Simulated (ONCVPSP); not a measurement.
# Pseudopotential generation for fluorine: ONCV, PBE

Aim: build the potential from the settings below, then test how well it stands in for the atom: other configurations, scattering, ghost states and the plane-wave cutoff that it needs.

Program: ONCVPSP 4.0.1. Reference atom: PBE, scalar-relativistic, spherical and spin-unpolarised. All values are calculated.

### 1 The atom and the settings

Typed settings, in words:

| Property | Result |
| --- | --- |
| element | fluorine (F, Z = 9) |
| type | optimised norm-conserving Vanderbilt (ONCV) |
| frozen core | [He] |
| valence charge | 7 |
| reference configuration | 2s2 2p5 |
| partial waves | 2s: rc 0.55 bohr, ncon 4, nbas 7, qcut 14.6 1/bohr, 2 projectors, debl 2.4 Ha; 2p: rc 1.75 bohr, ncon 3, nbas 6, qcut 7.7 1/bohr, 3 projectors, debl 3.4 Ha; d scattering state at 0.3 Ha: rc 1.55 bohr, ncon 4, nbas 7, qcut 5.6 1/bohr, 1 projector |
| local potential | polynomial inside 0.45 bohr (lpopt 1, dvloc0 2 Ha) |
| core correction | not asked for |

The outer shells as boxes (Hund's rule for the drawing; the calculation is spin-unpolarised):

```
[He] core
2s [↑↓]
2p [↑↓][↑↓][↑ ]
```

The nodes and maxima of the atom's own shells, from an earlier all-electron run, set the scale for the radii.

All-electron outer shells of the reference configuration (PBE, scalar-relativistic, ld1.x):

```
shell  level (eV)  outermost node (bohr)  outermost maximum (bohr)
   1s     -663.37                      –                      0.11
   2s      -29.90                   0.24                      0.76
   2p      -11.11                      –                      0.71
```

### 2 The generation run

Contents of F.dat:

```
# ATOM AND REFERENCE CONFIGURATION
# atsym  z   nc   nv     iexc    psfile
  F 9.00    1    2        4      upf
#
#   n    l    f
    1    0    2.00
    2    0    2.00
    2    1    5.00
#
# PSEUDOPOTENTIAL AND OPTIMIZATION
# lmax
    2
#
#   l,   rc,      ep,       ncon, nbas, qcut
    0    0.55    0.00    4    7   14.60
    1    1.75    0.00    3    6    7.70
    2    1.55    0.30    4    7    5.60
#
# LOCAL POTENTIAL
# lloc, lpopt,  rc(5),   dvloc0
    4    1    0.45    2.00
#
# VANDERBILT-KLEINMAN-BYLANDER PROJECTORs
# l, nproj, debl
    0    2    2.40
    1    3    3.40
    2    1    2.30
#
# MODEL CORE CHARGE
# icmod, fcfact, rcfact
    0    0.00    0.00
#
# LOG DERIVATIVE ANALYSIS
# epsh1, epsh2, depsh
   -3.00    5.00    0.02
#
# OUTPUT GRID
# rlmax, drl
    6.00    0.01
#
# TEST CONFIGURATIONS
# ncnf
    4
# nvcnf
#   n    l    f
    2
    2    0    2.00
    2    1    4.00
#
    2
    2    0    2.00
    2    1    3.00
#
    2
    2    0    2.00
    2    1    2.00
#
    2
    2    0    1.00
    2    1    5.00
#
```

On the command line:

```sh
$ oncvpsp.x < F.dat > F.out
```

The output, F.out (without the consistency checks and plot data):

```text
ONCVPSP  (Optimized Norm-Conservinng Vanderbilt PSeudopotential)
scalar-relativistic version 4.0.1

#   n    l    f        energy (Ha)
    1    0    2.00    -2.4378532E+01
    2    0    2.00    -1.0987895E+00
    2    1    5.00    -4.0834358E-01

Reference configufation results
  iterations    20
  all-electron total energy (Ha)   -9.97443626D+01

Begin loop to  construct optimized pseudo wave functions
and semi-local pseudopoentials for all angular momenta

   Wellstate for l =  0  n =  3
     eigenvalue =   1.3012
     asymptotic potential =   1.8012
     half-point radius =  2.0988

Calculating optimized projector #   1

 for l=   0

    Fraction of norm inside rc  0.130574
    Optimizing pswf for qcut=  14.59 a_B^-1,  ecut= 106.39 Ha
    Residual kinetic energy error=  1.23D-03 Ha

    Energy error per electron        Cutoff
         Ha          eV             Ha
         0.01000     0.27211       36.89
         0.00100     0.02721      116.24
         0.00010     0.00272      385.05
         0.00001     0.00027      552.89

Calculating optimized projector #   2

 for l=   0

    Fraction of norm inside rc  0.036996
    Optimizing pswf for qcut=  14.59 a_B^-1,  ecut= 106.39 Ha
    Residual kinetic energy error=  3.72D-04 Ha

    Energy error per electron        Cutoff
         Ha          eV             Ha
         0.01000     0.27211       36.26
         0.00100     0.02721       61.56
         0.00010     0.00272      471.32
         0.00001     0.00027      593.60

   Wellstate for l =  1  n =  5
     eigenvalue =   2.9917
     asymptotic potential =   3.4917
     half-point radius =  3.9062

   Wellstate for l =  1  n =  6
     eigenvalue =   6.3917
     asymptotic potential =   6.8917
     half-point radius =  3.3406

Calculating optimized projector #   1

 for l=   1

    Fraction of norm inside rc  0.861225
    Optimizing pswf for qcut=   7.69 a_B^-1,  ecut=  29.56 Ha
    Residual kinetic energy error=  4.08D-06 Ha

    Energy error per electron        Cutoff
         Ha          eV             Ha
         0.01000     0.27211       17.60
         0.00100     0.02721       21.80
         0.00010     0.00272       25.12
         0.00001     0.00027       27.93

Calculating optimized projector #   2

 for l=   1

    Fraction of norm inside rc  0.147742
    Optimizing pswf for qcut=   7.69 a_B^-1,  ecut=  29.56 Ha
    Residual kinetic energy error=  4.50D-05 Ha

    Energy error per electron        Cutoff
         Ha          eV             Ha
         0.01000     0.27211       19.68
         0.00100     0.02721       24.52
         0.00010     0.00272       28.18
         0.00001     0.00027       52.46

Calculating optimized projector #   3

 for l=   1

    Fraction of norm inside rc  0.106373
    Optimizing pswf for qcut=   7.69 a_B^-1,  ecut=  29.56 Ha
    Residual kinetic energy error=  9.99D-04 Ha

    Energy error per electron        Cutoff
         Ha          eV             Ha
         0.01000     0.27211       24.84
         0.00100     0.02721       29.85
         0.00010     0.00272       57.10
         0.00001     0.00027       72.43

   Wellstate for l =  2  n =  3
     eigenvalue =   0.3000
     asymptotic potential =   0.8000
     half-point radius =  7.6288

Calculating optimized projector #   1

 for l=   2

    Fraction of norm inside rc  0.005811
    Optimizing pswf for qcut=   5.59 a_B^-1,  ecut=  15.61 Ha
    Residual kinetic energy error=  8.80D-06 Ha

    Energy error per electron        Cutoff
         Ha          eV             Ha
         0.01000     0.27211        0.96
         0.00100     0.02721        3.46
         0.00010     0.00272        9.18
         0.00001     0.00027       15.20

Construct Vanderbilt / Kleinmman-Bylander projectors

B matrix Hermiticity error, ll=   0
   1   2    1.3947E-04

  Orthonormal projector coefficients -8.3064E+01  1.2919E+01

B matrix Hermiticity error, ll=   1
   1   2    1.0326E-04
   1   3   -1.1304E-04
   2   3    1.2936E-04

  Orthonormal projector coefficients  3.2450E+01 -2.4449E+00 -1.3491E+00

Pseudoatom total energy  -23.242690

Diagnostic tests using Vanderbilt-Kleinman-Bylander pseudopotentials
  1 or more projectors used as specified by nproj input data

   l    rcore       rmatch      e in        delta e   norm test  slope test

   0   0.5513508   0.5680910  -1.0987895   0.0000100   1.0000805   1.0000532
   0   0.5513508   0.5680910   1.3012105   0.0001957   1.0003627   1.0003627

   1   1.7596904   1.8131184  -0.4083436  -0.0000096   1.0000091   1.0000014
   1   1.7596904   1.8131184   2.9916564  -0.0000645   1.0000940   1.0000940
   1   1.7596904   1.8131184   6.3916564   0.0000327   1.0002488   1.0002488

   2   1.5519534   1.5990740   0.3000000   0.0000074   1.0000009   1.0000009

 Testing for bound ghosts
   n   l    E NL Schr. Eq   E Basis Diag.   E Cutoff

       0                      -18.944065    610.29  WARNING - GHOST(-)
   1   0       -1.098779       -0.678736    610.29

   2   1       -0.408353       -0.407874     71.89

 Testing for highly-localized positive-energy ghosts
       l    <radius>/rc     E Basis Diag.   E Cutoff

       1        0.733162       63.532349     71.89  WARNING - GHOST(+)

       2        0.746056        3.131535     74.88  WARNING - GHOST(+)

Test configuration 0

   n   l     f        eae           eps        diff
   1   0  2.0000  -24.37853201
   2   0  2.0000   -1.09878951   -1.09877946    1.00D-05
   2   1  5.0000   -0.40834358   -0.40835321   -9.63D-06

    Total energies and differences
      AE_ref= -9.97443626D+01  AE_tst= -9.97443626D+01  dif=  0.00D+00
      PS_ref= -2.32426903D+01  PS_tst= -2.32426903D+01  dif=  1.35D-13
      PSP excitation error= -1.35D-13

Test configuration 1

   n   l     f        eae           eps        diff
   1   0  2.0000  -25.14104769
   2   0  2.0000   -1.74146106   -1.73957012    1.89D-03
   2   1  4.0000   -1.04032161   -1.02872535    1.16D-02

    Total energies and differences
      AE_ref= -9.97443626D+01  AE_tst= -9.90317940D+01  dif=  7.13D-01
      PS_ref= -2.32426903D+01  PS_tst= -2.25344775D+01  dif=  7.08D-01
      PSP excitation error=  4.36D-03

Test configuration 2

   n   l     f        eae           eps        diff
   1   0  2.0000  -26.10145694
   2   0  2.0000   -2.49865894   -2.48382000    1.48D-02
   2   1  3.0000   -1.80083139   -1.75592782    4.49D-02

    Total energies and differences
      AE_ref= -9.97443626D+01  AE_tst= -9.76211871D+01  dif=  2.12D+00
      PS_ref= -2.32426903D+01  PS_tst= -2.11498464D+01  dif=  2.09D+00
      PSP excitation error=  3.03D-02

Test configuration 3

   n   l     f        eae           eps        diff
   1   0  2.0000  -27.24451375
   2   0  2.0000   -3.35182559   -3.30707209    4.48D-02
   2   1  2.0000   -2.67390524   -2.56508334    1.09D-01

    Total energies and differences
      AE_ref= -9.97443626D+01  AE_tst= -9.53928083D+01  dif=  4.35D+00
      PS_ref= -2.32426903D+01  PS_tst= -1.89953711D+01  dif=  4.25D+00
      PSP excitation error=  1.04D-01

Test configuration 4

   n   l     f        eae           eps        diff
   1   0  2.0000  -25.14260214
   2   0  1.0000   -1.74771231   -1.75932682   -1.16D-02
   2   1  5.0000   -1.04486635   -1.04698810   -2.12D-03

    Total energies and differences
      AE_ref= -9.97443626D+01  AE_tst= -9.83297974D+01  dif=  1.41D+00
      PS_ref= -2.32426903D+01  PS_tst= -2.18229153D+01  dif=  1.42D+00
      PSP excitation error= -5.21D-03
```

Run time: 2.6 s. Hardware: 1 thread, shared host.

Partial waves on a coarse radial grid (AE all-electron, PS pseudo):

| r (bohr) | 2s AE | 2s PS |
| --- | --- | --- |
| 0.088 | -0.4512 | 0.1033 |
| 0.175 | -0.2686 | 0.2143 |
| 0.262 | 0.0759 | 0.3531 |
| 0.350 | 0.4107 | 0.5132 |
| 0.438 | 0.6740 | 0.6888 |
| 0.525 | 0.8544 | 0.8544 |
| 0.612 | 0.9636 | 0.9636 |
| 0.700 | 1.0158 | 1.0158 |
| 0.788 | 1.0245 | 1.0244 |
| 0.875 | 1.0028 | 1.0027 |
| 0.962 | 0.9609 | 0.9609 |
| 1.050 | 0.9058 | 0.9058 |
| 1.138 | 0.8436 | 0.8436 |
| 1.225 | 0.7791 | 0.7791 |
| 1.312 | 0.7144 | 0.7144 |
| 1.400 | 0.6506 | 0.6505 |
| 1.487 | 0.5903 | 0.5903 |
| 1.575 | 0.5329 | 0.5329 |
| 1.662 | 0.4801 | 0.4801 |
| 1.750 | 0.4308 | 0.4308 |
| 1.838 | 0.3858 | 0.3858 |
| 1.925 | 0.3452 | 0.3452 |
| 2.012 | 0.3084 | 0.3084 |
| 2.100 | 0.2748 | 0.2748 |
| 2.188 | 0.2445 | 0.2445 |
| 2.275 | 0.2177 | 0.2177 |

### 3 The configuration tests of the same run

Excitation and ionisation energies from 2s2 2p5, with the error of the potential.

| valence configuration | charge | ΔE all-electron (eV) | error AE − PS (meV) |
| --- | --- | --- | --- |
| 2s2 2p4 | +1 | 19.390 | +119 |
| 2s2 2p3 | +2 | 57.774 | +825 |
| 2s2 2p2 | +3 | 118.405 | +2830 |
| 2s1 2p5 | +1 | 38.492 | -142 |

### 4 Logarithmic derivatives

Taken from the files of the generation run. The phase is arctan(r·R′/R) of the radial function R, unwrapped, with energies in Ha. A pole is an energy at which the radial function vanishes at the test radius. The pseudo phase is shifted by a multiple of π to meet the all-electron one at the reference energy. Levels narrower than the energy grid can be missing from the poles. The last column is the largest difference on the grid between −0.5 and +0.5 Ha.

| channel | radius (bohr) | reference (Ha) | poles AE | poles PS | window around the reference with phases within 0.05 rad (Ha) | largest difference near zero (rad) |
| --- | --- | --- | --- | --- | --- | --- |
| s | 0.56 | -1.10 | none | none | the whole range | 0.000 |
| p | 1.78 | -0.41 | -0.09, 4.74 | -0.09, 4.74 | the whole range | 0.000 |
| d | 1.57 | 0.30 | 4.42 | 3.02, 4.84 | below 2.9 | 0.000 |

Phases (rad) along the scan:

| E (Ha) | s AE | s PS | p AE | p PS |
| --- | --- | --- | --- | --- |
| -2.98 | 0.160 | 0.160 | 1.264 | 1.264 |
| -2.54 | 0.086 | 0.086 | 1.225 | 1.226 |
| -2.10 | 0.009 | 0.009 | 1.169 | 1.169 |
| -1.66 | -0.070 | -0.070 | 1.074 | 1.075 |
| -1.22 | -0.150 | -0.150 | 0.865 | 0.865 |
| -0.78 | -0.229 | -0.229 | 0.062 | 0.062 |
| -0.34 | -0.307 | -0.307 | -1.301 | -1.301 |
| 0.10 | -0.383 | -0.383 | -1.692 | -1.692 |
| 0.54 | -0.457 | -0.457 | -1.926 | -1.926 |
| 0.98 | -0.527 | -0.527 | -2.244 | -2.243 |
| 1.42 | -0.593 | -0.593 | -2.919 | -2.919 |
| 1.86 | -0.655 | -0.655 | -3.799 | -3.799 |
| 2.30 | -0.714 | -0.714 | -4.228 | -4.228 |
| 2.74 | -0.768 | -0.768 | -4.420 | -4.420 |
| 3.18 | -0.819 | -0.819 | -4.526 | -4.526 |
| 3.62 | -0.866 | -0.866 | -4.596 | -4.596 |
| 4.06 | -0.909 | -0.909 | -4.649 | -4.649 |
| 4.50 | -0.950 | -0.950 | -4.691 | -4.691 |
| 4.94 | -0.987 | -0.987 | -4.730 | -4.730 |

### 5 Convergence and ghost test

Read off the output, the cutoffs (Ha) at which the residual kinetic energy of the hardest occupied pseudo-wave falls to 1 and 0.1 mHa per electron: 116 Ha and 385 Ha.

The program's own ghost test: GHOST(-) flagged for s at -515.5 eV; GHOST(+) flagged for p at 1728.8 eV, d at 85.2 eV.

Cutoff (Ha) at which the first wave of each channel reaches a given error (Ha per electron):

| error | s | p | d |
| --- | --- | --- | --- |
| 1.0e-02 | 36.9 | 17.6 | 1.0 |
| 3.2e-03 | 69.4 | 19.8 | 1.6 |
| 1.0e-03 | 116.2 | 21.8 | 3.5 |
| 3.2e-04 | 328.7 | 23.5 | 6.1 |
| 1.0e-04 | 385.1 | 25.1 | 9.2 |
| 3.2e-05 | 422.2 | 26.5 | 12.2 |
| 1.0e-05 | 552.9 | 27.9 | 15.2 |

### 6 Summary of results

| quantity | value |
| --- | --- |
| cutoffs for 1 and 0.1 mHa per electron, occupied waves | 116 Ha and 385 Ha |
| bound ghosts | s at -515.49 eV |
| GHOST(+) flags | d at 85 eV (1 near or above the test basis's cutoff) |
| largest test error (AE − PS) | +2830 meV, for 2s2 2p2 |
| largest phase difference near zero energy, channels read | 0.000 rad |

A bound ghost (s) makes it unfit for use: electrons can fall into a state that the atom doesn't have. The worst unpolarised test, 2s2 2p2, is off by 2830 meV on 118.4 eV; by total energies transferability rates as poor. That test lies far up in energy; among those under 40 eV, nearer to bonding, the largest error is 142 meV. By its cutoff, 116 Ha for the looser tolerance, it is very hard. The tighter tolerance needs 385 Ha, and converged work needs a cutoff nearer that. At the looser tolerance the 2s wave is the slowest; 2p needs 22 Ha. Near zero energy the phases of the channels with partial waves agree within 0.001 rad. The program also flags highly localised states, GHOST(+) (d).
